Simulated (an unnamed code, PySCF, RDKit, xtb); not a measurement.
# SiNH4ClO: a search for the lowest isomer, part 2 of 2

Only the formula SiNH4ClO is given. Aim: find the structure of lowest free energy at 298.15 K, then its properties.

xtb, the unnamed code and PySCF; isolated molecules. Earlier steps stand in the parts before.

## Step 11: Putting it together

Energies in kcal/mol from c620; G adds the thermal terms to the CCSD(T)/def2-TZVP energy. The columns left of the relaxed level are at the tight-binding geometries.

| label | SMILES | spin | GFN2-xTB | HF/STO-3G | r2SCAN-D4/def2-SVP | B3LYP-D3(BJ)/def2-SVP | HF/def2-TZVP | MP2/def2-TZVP | CCSD(T)/def2-TZVP | G | share at equilibrium | T1 |
| --- | --- | --- | --- | --- | --- | --- | --- | --- | --- | --- | --- | --- |
| c620 | N[Si@H](O)Cl | singlet | 0.0 | 0.0 | 0.0 | 0.0 | 0.0 | 0.0 | 0.0 | 0.0 | 81.3 % | 0.010 |
| c028a | N[Si@H](O)Cl | singlet | -0.1 | 0.5 | 0.3 | 1.2 | 1.0 | 0.9 | 0.8 | 0.9 | 18.7 % | 0.010 |
| c957a | [NH3][SiH]([O])[Cl] ‡ | singlet | 9.2 | 67.2 | 26.6 | 27.8 | 35.4 | 26.4 | 27.3 | 27.1 | < 0.1 % | 0.014 |

‡ marks the bonded skeleton alone, with all bonds drawn single: no Lewis structure was assigned that passes a check against the bond lengths.

Lowest found: c620, `N[Si@H](O)Cl`, a singlet of point group C1. Bond lengths: Cl1–Si4 2.103 Å, N2–Si4 1.703 Å, O3–Si4 1.657 Å, Si4–H5 1.479 Å, N2–H6 1.015 Å, O3–H7 0.965 Å, N2–H8 1.014 Å. Angles: Cl1–Si4–N2 115.4°, Cl1–Si4–O3 105.4°, N2–Si4–O3 107.4°, Cl1–Si4–H5 105.7°, N2–Si4–H5 108.1°, O3–Si4–H5 115.1°, Si4–N2–H6 121.5°, Si4–N2–H8 120.9°, Si4–O3–H7 115.7°, H6–N2–H8 112.3°.

```xyz
8

Cl    1.8174    0.6904    1.6197
N     0.1317   -0.4305   -0.8888
O    -1.1380    0.1923    1.4211
Si    0.2556   -0.4617    0.8093
H     0.5297   -1.8547    1.2245
H    -0.1506    0.4089   -1.3850
H    -1.0395    0.7032    2.2334
H     0.6960   -1.0466   -1.4641
```

## Step 12: Density, orbitals and dipole (PBE0/def2-TZVPD)

The input, input.yaml:

```yaml
crystal:
  periodic: [false, false, false]
  atoms:
    - {symbol: Cl, position_ang: [1.817432, 0.690438, 1.619674]}
    - {symbol: "N", position_ang: [0.131720, -0.430475, -0.888832]}
    - {symbol: O, position_ang: [-1.138044, 0.192258, 1.421072]}
    - {symbol: Si, position_ang: [0.255596, -0.461704, 0.809254]}
    - {symbol: H, position_ang: [0.529697, -1.854670, 1.224518]}
    - {symbol: H, position_ang: [-0.150597, 0.408935, -1.384973]}
    - {symbol: H, position_ang: [-1.039504, 0.703208, 2.233423]}
    - {symbol: H, position_ang: [0.696007, -1.046600, -1.464117]}
basis:
  gaussian:
    orbitals: def2-TZVPD
hamiltonian:
  xc: {name: PBE0}
output: {forces: true, orbitals: {seedname: orbitals}}
total_charge: 0
```

Launch:

```sh
$ dft run input.yaml --threads 2 --pin off --max-ram 4350MiB --events-out events.jsonl --progress --plain --runs-dir runs
```

What it wrote, shortened:

```text
Warning: RAYON_NUM_THREADS=2 ignored (pool sized by the plan → 2); use --threads N
Functional definition: PBE0
  name "PBE0"
[...]
1171 factors; their error is unknown
[...]
mean field -23997.26318944 eV, -881.8831562826 hartree, gradient 6.4e-5 eV, S^2 0.000000; 0 other end points of the search recorded, 0 dependent functions left out
[...]
reference -23997.26323601 eV, -881.8831579940 hartree; 25, 25 occupied and 177, 177 virtual orbitals, 1171 factors
Total energy: -23997.26323601 eV, -881.8831579940 hartree
Atom 0 at     1.817432     0.690438     1.619674 Å, force    -0.310757    -0.251190    -0.159248 eV/Å
Atom 1 at     0.131720    -0.430475    -0.888832 Å, force     0.069126     0.075213     0.098175 eV/Å
Atom 2 at    -1.138044     0.192258     1.421072 Å, force     0.603547    -0.158543    -0.053404 eV/Å
Atom 3 at     0.255596    -0.461704     0.809254 Å, force    -0.255996     0.463260    -0.023182 eV/Å
Atom 4 at     0.529697    -1.854670     1.224518 Å, force    -0.024570     0.097713     0.001897 eV/Å
Atom 5 at    -0.150597     0.408935    -1.384973 Å, force     0.110630    -0.291994     0.165855 eV/Å
Atom 6 at    -1.039504     0.703208     2.233423 Å, force    -0.008582    -0.157339    -0.241054 eV/Å
Atom 7 at     0.696007    -1.046600    -1.464117 Å, force    -0.183398     0.222880     0.210960 eV/Å
Dipole moment:    -0.025231    -0.028207    -0.207966 e Å
```

Run time: 6.3 s. Hardware: 2 threads of AMD EPYC 7R43 (Zen 3), shared host; peak memory 0.51 GiB.

## Step 13: Frequencies after a tight-binding relaxation (GFN2-xTB)

The input, start.xyz:

```xyz
8
c620
Cl     1.817432     0.690438     1.619674
N      0.131720    -0.430475    -0.888832
O     -1.138044     0.192258     1.421072
Si     0.255596    -0.461704     0.809254
H      0.529697    -1.854670     1.224518
H     -0.150597     0.408935    -1.384973
H     -1.039504     0.703208     2.233423
H      0.696007    -1.046600    -1.464117
```

Launch:

```sh
$ xtb start.xyz --gfn 2 --ohess tight
```

What it wrote, shortened:

```text
* xtb version 6.7.1
[...]
          :  # basis functions                  32          :
[...]
          :  # electrons                        26          :
[...]
          :  Hamiltonian                  GFN2-xTB          :
[...]
          :  net charge                          0          :
          :  unpaired electrons                  0          :
[...]
   *** convergence criteria satisfied after 13 iterations ***
[...]
   *** GEOMETRY OPTIMIZATION CONVERGED AFTER 57 ITERATIONS ***
[...]
   *** convergence criteria satisfied after 3 iterations ***
[...]
         ::                     SUMMARY                     ::
         :::::::::::::::::::::::::::::::::::::::::::::::::::::
         :: total energy             -15.417540230786 Eh    ::
         :: gradient norm              0.000188449321 Eh/a0 ::
         :: HOMO-LUMO gap              6.776172475033 eV    ::
         ::.................................................::
         :: SCC energy               -15.522348750472 Eh    ::
         :: -> isotropic ES            0.055558308495 Eh    ::
         :: -> anisotropic ES          0.002322085761 Eh    ::
         :: -> anisotropic XC         -0.000814511993 Eh    ::
         :: -> dispersion             -0.004569614255 Eh    ::
         :: repulsion energy           0.104808519686 Eh    ::
         :: add. restraining           0.000000000000 Eh    ::
         :: total charge               0.000000000000 e     ::
         :::::::::::::::::::::::::::::::::::::::::::::::::::::
[...]
        13        2.0000           -0.3998165             -10.8796 (HOMO)
        14                         -0.1507970              -4.1034 (LUMO)
[...]
     #   Z          covCN         q      C6AA      α(0)
     1  17 Cl       0.804    -0.294   108.440    15.930
     2   7 N        2.542    -0.379    29.826     8.111
     3   8 O        1.576    -0.464    22.184     6.356
     4  14 Si       3.318     0.560   115.233    21.651
     5   1 H        0.919    -0.060     4.351     3.262
     6   1 H        0.861     0.167     1.293     1.781
     7   1 H        0.809     0.310     0.690     1.304
     8   1 H        0.861     0.160     1.336     1.810
[...]
          | TOTAL ENERGY              -15.417540230796 Eh   |
          | TOTAL ENTHALPY            -15.361501002057 Eh   |
          | TOTAL FREE ENERGY         -15.399249184830 Eh   |
          | GRADIENT NORM               0.000188490702 Eh/α |
[...]
```

## Step 14: Electronic excitations (TD-B3LYP/def2-SVPD)

An in-house driver calls PySCF's response routines at TD-B3LYP/def2-SVPD; it has no typed input.

What it wrote:

```text
coarse grid: 7880 points
cycle   1  E = -881.6949833918  dE =  3.274e-01  |g| = 8.108e-01  |ddm| = 3.326e+00
cycle   2  E = -881.4375815989  dE =  2.574e-01  |g| = 1.391e+00  |ddm| = 2.001e+00
cycle   3  E = -881.8218733404  dE = -3.843e-01  |g| = 1.290e-01  |ddm| = 1.255e+00
cycle   4  E = -881.8253343938  dE = -3.461e-03  |g| = 4.950e-02  |ddm| = 2.037e-01
cycle   5  E = -881.8258503419  dE = -5.159e-04  |g| = 1.397e-02  |ddm| = 6.556e-02
cycle   6  E = -881.8258946783  dE = -4.434e-05  |g| = 3.201e-03  |ddm| = 1.788e-02
cycle   7  E = -881.8258969772  dE = -2.299e-06  |g| = 8.183e-04  |ddm| = 4.487e-03
final grid: 67360 points
cycle   8  E = -881.9284318921  dE = -1.279e-05  |g| = 3.569e-03  |ddm| = 2.512e-02
cycle   9  E = -881.9284281386  dE =  3.753e-06  |g| = 5.429e-03  |ddm| = 9.136e-03
cycle  10  E = -881.9284347333  dE = -6.595e-06  |g| = 3.083e-04  |ddm| = 5.711e-03
cycle  11  E = -881.9284347542  dE = -2.094e-08  |g| = 8.584e-05  |ddm| = 4.851e-04
cycle  12  E = -881.9284347560  dE = -1.778e-09  |g| = 2.921e-05  |ddm| = 1.447e-04
cycle  13  E = -881.9284347562  dE = -1.844e-10  |g| = 1.072e-05  |ddm| = 3.701e-05
converged SCF energy = -881.9284347562

Static polarisability (au): isotropic 52.944, principal 47.977 50.801 60.053

Singlet excitations
state   eV       nm        f      main configurations
  1   6.7808    182.8   0.03482   H->L 0.88, H->L+1 0.10
  2   7.1324    173.8   0.00925   H->L+1 0.87, H->L 0.10
  3   7.7072    160.9   0.05165   H->L+2 0.78, H-1->L 0.13
  4   7.8196    158.6   0.05461   H-1->L 0.80, H->L+2 0.10
  5   7.9081    156.8   0.04374   H-2->L 0.78, H-3->L 0.10
  6   8.0780    153.5   0.02245   H->L+3 0.77
  7   8.1331    152.4   0.03799   H-1->L+1 0.49, H-3->L 0.31, H-2->L 0.11
  8   8.1635    151.9   0.02853   H-3->L 0.37, H-1->L+1 0.35, H->L+3 0.09

Triplet excitations (Tamm-Dancoff, eV): 6.4517 6.9446 7.1842
```

The roots found:

| excited state | energy (eV) | strength |
| --- | --- | --- |
| 1 | 6.781 | 0.0348 |
| 2 | 7.132 | 0.0092 |
| 3 | 7.707 | 0.0517 |
| 4 | 7.820 | 0.0546 |
| 5 | 7.908 | 0.0437 |
| 6 | 8.078 | 0.0225 |
| 7 | 8.133 | 0.0380 |
| 8 | 8.164 | 0.0285 |

## Step 15: NMR shieldings (GIAO PBE0/pcSseg-1)

An in-house driver calls PySCF's response routines at GIAO PBE0/pcSseg-1; it has no typed input.

What it wrote:

```text
coarse grid: 7880 points
cycle   1  E = -881.6027967837  dE =  3.362e-01  |g| = 7.801e-01  |ddm| = 2.513e+00
cycle   2  E = -881.4688693579  dE =  1.339e-01  |g| = 1.153e+00  |ddm| = 1.368e+00
cycle   3  E = -881.7150933969  dE = -2.462e-01  |g| = 1.011e-01  |ddm| = 9.180e-01
cycle   4  E = -881.7170892053  dE = -1.996e-03  |g| = 3.628e-02  |ddm| = 1.160e-01
cycle   5  E = -881.7173239121  dE = -2.347e-04  |g| = 9.570e-03  |ddm| = 3.090e-02
cycle   6  E = -881.7173422985  dE = -1.839e-05  |g| = 3.050e-03  |ddm| = 9.397e-03
cycle   7  E = -881.7173439877  dE = -1.689e-06  |g| = 6.082e-04  |ddm| = 2.712e-03
final grid: 67360 points
cycle   8  E = -881.7453122883  dE = -1.591e-05  |g| = 7.471e-03  |ddm| = 1.110e-02
cycle   9  E = -881.7453007983  dE =  1.149e-05  |g| = 1.066e-02  |ddm| = 1.106e-02
cycle  10  E = -881.7453219000  dE = -2.110e-05  |g| = 6.941e-04  |ddm| = 6.813e-03
cycle  11  E = -881.7453219609  dE = -6.086e-08  |g| = 2.132e-04  |ddm| = 5.836e-04
cycle  12  E = -881.7453219692  dE = -8.361e-09  |g| = 5.772e-05  |ddm| = 1.813e-04
cycle  13  E = -881.7453219698  dE = -5.787e-10  |g| = 1.592e-05  |ddm| = 5.172e-05
converged SCF energy = -881.7453219698

GIAO shielding tensors (ppm)
atom      isotropic    diamagn.    paramagn.     s11        s22        s33       span
  0 Cl     841.339    1148.880    -307.541    716.713    784.218   1023.086    306.372
  1 N      226.040     319.279     -93.239    202.055    217.851    258.213     56.157
  2 O      266.924     387.871    -120.947    222.349    271.415    307.008     84.658
  3 Si     373.992     877.248    -503.256    342.804    362.247    416.925     74.121
  4 H       26.147      27.570      -1.423     22.340     23.945     32.155      9.814
  5 H       29.939      31.264      -1.326     23.487     26.021     40.309     16.822
  6 H       29.698      29.890      -0.192     21.715     26.142     41.236     19.521
  7 H       30.097      30.135      -0.038     23.839     25.747     40.706     16.867
```

Isotropic shieldings, averaged over atoms that the bond graph makes equivalent (absolute, not shifts):

| atoms | shielding (ppm) |
| --- | --- |
| Cl1 | 841.3 |
| N2 | 226.0 |
| O3 | 266.9 |
| Si4 | 374.0 |
| H5 | 26.15 |
| H6, H8 | 30.02 |
| H7 | 29.70 |

## Step 16: The cation at the same geometry (PBE0/def2-TZVPD)

Edit input.yaml of step 12 so:

```diff
@@ -4,3 +4,3 @@
     - {symbol: Cl, position_ang: [1.817432, 0.690438, 1.619674]}
-    - {symbol: "N", position_ang: [0.131720, -0.430475, -0.888832]}
+    - {symbol: N, position_ang: [0.131720, -0.430475, -0.888832]}
     - {symbol: O, position_ang: [-1.138044, 0.192258, 1.421072]}
@@ -14,5 +14,7 @@
     orbitals: def2-TZVPD
+total_charge: 1
+magnetization:
+  spin_polarized: true
+  initial_magnetization: 1
 hamiltonian:
   xc: {name: PBE0}
-output: {forces: true, orbitals: {seedname: orbitals}}
-total_charge: 0
```

Launch:

```sh
$ dft run input.yaml --threads 2 --pin off --max-ram 4350MiB --events-out events.jsonl --progress --plain --runs-dir runs
```

What it wrote:

```text
Warning: RAYON_NUM_THREADS=2 ignored (pool sized by the plan → 2); use --threads N
[... 2 set-up lines as earlier in the session ...]
  parameter a = 0.25
  parameter kappa = 0.804
  parameter beta = 0.06672455060314922
  exchange = (1 - a)*pbe_x(kappa = kappa, mu = beta*pi^2/3) + a*exact_x
  correlation = pbe_c(beta = beta)
1171 factors; their error is unknown
mean field evaluation 1: about -23966.8373 eV, gradient 7.3e1 eV
mean field evaluation 2: about -23887.8388 eV, gradient 1.4e2 eV
mean field evaluation 4: about -23982.9157 eV, gradient 2.6e1 eV
mean field evaluation 8: about -23986.6497 eV, gradient 6.0e0 eV
mean field evaluation 16: about -23986.9487 eV, gradient 3.8e-2 eV
mean field evaluation 32: about -23986.9872 eV, gradient 3.1e-5 eV
mean field -23986.98724477 eV, -881.5055222814 hartree, gradient 3.1e-5 eV, S^2 0.760551; 6 other end points of the search recorded, 0 dependent functions left out
reference -23986.98728755 eV, -881.5055238534 hartree; 25, 24 occupied and 177, 178 virtual orbitals, 1171 factors
Total energy: -23986.98728755 eV, -881.5055238534 hartree
```

Run time: 17 s. Hardware: 2 threads of AMD EPYC 7R43 (Zen 3), shared host; peak memory 0.66 GiB.

Difference from the parent: 10.28 eV.

## Step 17: The anion at the same geometry (PBE0/def2-TZVPD)

The input, input.yaml:

```yaml
crystal:
  periodic: [false, false, false]
  atoms:
    - symbol: Cl
      position_ang: [1.817432, 0.690438, 1.619674]
    - symbol: "N"
      position_ang: [0.131720, -0.430475, -0.888832]
    - symbol: O
      position_ang: [-1.138044, 0.192258, 1.421072]
    - symbol: Si
      position_ang: [0.255596, -0.461704, 0.809254]
    - symbol: H
      position_ang: [0.529697, -1.854670, 1.224518]
    - symbol: H
      position_ang: [-0.150597, 0.408935, -1.384973]
    - symbol: H
      position_ang: [-1.039504, 0.703208, 2.233423]
    - symbol: H
      position_ang: [0.696007, -1.046600, -1.464117]
basis:
  gaussian:
    orbitals: def2-TZVPD
scf:
  lower_state_search: off
total_charge: -1
hamiltonian:
  xc: pbe0
magnetization:
  spin_polarized: true
  initial_magnetization: 1
```

Launch:

```sh
$ dft run input.yaml --threads 2 --pin off --max-ram 4350MiB --events-out events.jsonl --progress --plain --runs-dir runs
```

What it wrote, shortened:

```text
Warning: RAYON_NUM_THREADS=2 ignored (pool sized by the plan → 2); use --threads N
[... 2 set-up lines as earlier in the session ...]
[...]
1171 factors; their error is unknown
[...]
mean field -23996.40424095 eV, -881.8515905080 hartree, gradient 3.0e-6 eV, S^2 0.750231; 0 other end points of the search recorded, 0 dependent functions left out
reference -23996.40427158 eV, -881.8515916336 hartree; 26, 25 occupied and 176, 177 virtual orbitals, 1171 factors
Total energy: -23996.40427158 eV, -881.8515916336 hartree
Checks for a lower state left out: stability, starts, cluster_reference, orbital_swaps, neighbouring_geometries, increment
```

It took 11 s on 2 threads of AMD EPYC 7R43 (Zen 3), shared host; peak memory 0.58 GiB.

Parent less the species with the added electron: -0.86 eV. The extra electron isn't bound at this geometry, so the number measures the basis, not the molecule.

## Step 18: The triplet at the same geometry (PBE0/def2-TZVPD)

The input, input.yaml:

```yaml
crystal:
  periodic: [false, false, false]
  atoms:
    - {symbol: Cl, position_ang: [1.817432, 0.690438, 1.619674]}
    - {symbol: N, position_ang: [0.131720, -0.430475, -0.888832]}
    - {symbol: O, position_ang: [-1.138044, 0.192258, 1.421072]}
    - {symbol: Si, position_ang: [0.255596, -0.461704, 0.809254]}
    - {symbol: H, position_ang: [0.529697, -1.854670, 1.224518]}
    - {symbol: H, position_ang: [-0.150597, 0.408935, -1.384973]}
    - {symbol: H, position_ang: [-1.039504, 0.703208, 2.233423]}
    - {symbol: H, position_ang: [0.696007, -1.046600, -1.464117]}
basis:
  gaussian: {orbitals: def2-TZVPD}
magnetization: {spin_polarized: true, initial_magnetization: 2}
hamiltonian: {xc: pbe0}
```

Launch:

```sh
$ dft run input.yaml --threads 2 --pin off --max-ram 4350MiB --events-out events.jsonl --progress --plain --runs-dir runs
```

What it wrote, shortened:

```text
Warning: RAYON_NUM_THREADS=2 ignored (pool sized by the plan → 2); use --threads N
[... 7 set-up lines as earlier in the session ...]
1171 factors; their error is unknown
mean field evaluation 1: about -23975.2778 eV, gradient 5.9e1 eV
mean field evaluation 2: about -23900.2657 eV, gradient 1.3e2 eV
mean field evaluation 4: about -23982.5479 eV, gradient 3.7e1 eV
mean field evaluation 8: about -23990.2851 eV, gradient 6.6e0 eV
mean field evaluation 16: about -23990.8998 eV, gradient 3.5e-3 eV
mean field evaluation 32: about -23989.9504 eV, gradient 4.0e0 eV
mean field -23990.89977795 eV, -881.6493052239 hartree, gradient 2.5e-5 eV, S^2 2.004550; 5 other end points of the search recorded, 0 dependent functions left out
reference -23990.89982789 eV, -881.6493070591 hartree; 26, 24 occupied and 176, 178 virtual orbitals, 1171 factors
Total energy: -23990.89982789 eV, -881.6493070591 hartree
```

Wall time 17 s (2 threads of AMD EPYC 7R43 (Zen 3), shared host); peak memory 0.65 GiB.

It lies 6.36 eV above the singlet.

## Step 19: Stability of the closed-shell solution (PBE0/def2-SVP)

The input, job.py:

```python
from pyscf import gto, dft

molecule = gto.Mole()
molecule.atom = [
    ('Cl', (1.817432, 0.690438, 1.619674)),
    ('N', (0.131720, -0.430475, -0.888832)),
    ('O', (-1.138044, 0.192258, 1.421072)),
    ('Si', (0.255596, -0.461704, 0.809254)),
    ('H', (0.529697, -1.854670, 1.224518)),
    ('H', (-0.150597, 0.408935, -1.384973)),
    ('H', (-1.039504, 0.703208, 2.233423)),
    ('H', (0.696007, -1.046600, -1.464117)),
]
molecule.verbose = 3
molecule.max_memory = 3100
molecule.charge = 0
molecule.basis = 'def2-svp'
molecule.build()

ks = dft.RKS(molecule, xc='pbe0')
ks = ks.density_fit(auxbasis='def2-universal-jkfit')
ks.max_cycle = 100
ks.grids.level = 3
ks.kernel()
if not ks.converged:
    ks = ks.newton().run(ks.mo_coeff, ks.mo_occ)

etot = ks.e_tot
print(f'total energy: {etot:.8f} hartree')
mo_i, mo_e, stable_i, stable_e = ks.stability(internal=True, external=True, return_status=True)
print('stable: internal', stable_i, 'external', stable_e)
```

Launch:

```sh
$ OMP_NUM_THREADS=2 python job.py
```

What it wrote:

```text
converged SCF energy = -881.448009970984
total energy: -881.44800997 hartree
<class 'pyscf.df.df_jk.DFRKS'> wavefunction is stable in the internal stability analysis
<class 'pyscf.df.df_jk.DFRKS'> wavefunction is stable in the real -> complex stability analysis
<class 'pyscf.df.df_jk.DFRKS'> wavefunction is stable in the RHF/RKS -> UHF/UKS stability analysis
stable: internal True external True
```

## Step 20: Summary of results

This closing draws on all 2 parts.

| quantity | value |
| --- | --- |
| lowest structure found | N[Si@H](O)Cl, singlet, C1 |
| next finalist | N[Si@H](O)Cl, singlet, 0.9 kcal/mol higher in G |
| share at equilibrium, among the finalists | 81.3 % |
| funnel | 20 starts, 18 minima at GFN2-xTB, 7 screening runs, 3 relaxed, 3 ranked |
| harmonic wavenumbers, lowest and highest (B3LYP-D3(BJ)/def2-SVP) | 190 and 3874 cm⁻¹ |
| rotational constants, same geometry | 0.2178, 0.1079, 0.08031 cm⁻¹ |
| dipole moment (PBE0/def2-TZVPD) | 1.02 D |
| HOMO energy (PBE0/def2-TZVPD) | -8.06 eV |
| LUMO energy (PBE0/def2-TZVPD) | -0.06 eV |
| HOMO–LUMO gap (PBE0/def2-TZVPD) | 8.00 eV |
| lowest excitation (TD-B3LYP/def2-SVPD) | 6.78 eV (f = 0.035) |
| strongest of the states computed, same level | 7.82 eV (f = 0.055) |
| lowest triplet excitation, same level, Tamm-Dancoff | 6.45 eV |
| vertical ionisation energy | 10.28 eV |
| vertical electron affinity | -0.86 eV (unbound: the value depends on the basis) |
| vertical triplet less singlet | +6.36 eV |

In words: The search ends on `N[Si@H](O)Cl`. The next finalist is drawn with the same bonds. At 0.9 kcal/mol the two aren't resolved. GFN2-xTB, HF/STO-3G, r2SCAN-D4/def2-SVP, B3LYP-D3(BJ)/def2-SVP, HF/def2-TZVP and MP2/def2-TZVP already put its bonding pattern lowest among the structures in one piece. Lowest found is not proven lowest: the search is finite, and each finalist counts with one conformer. Patterns outside the rules of the enumeration were met only by chance. The lowest isomer need not be the one that is made and kept in a bottle, which depends on barriers.
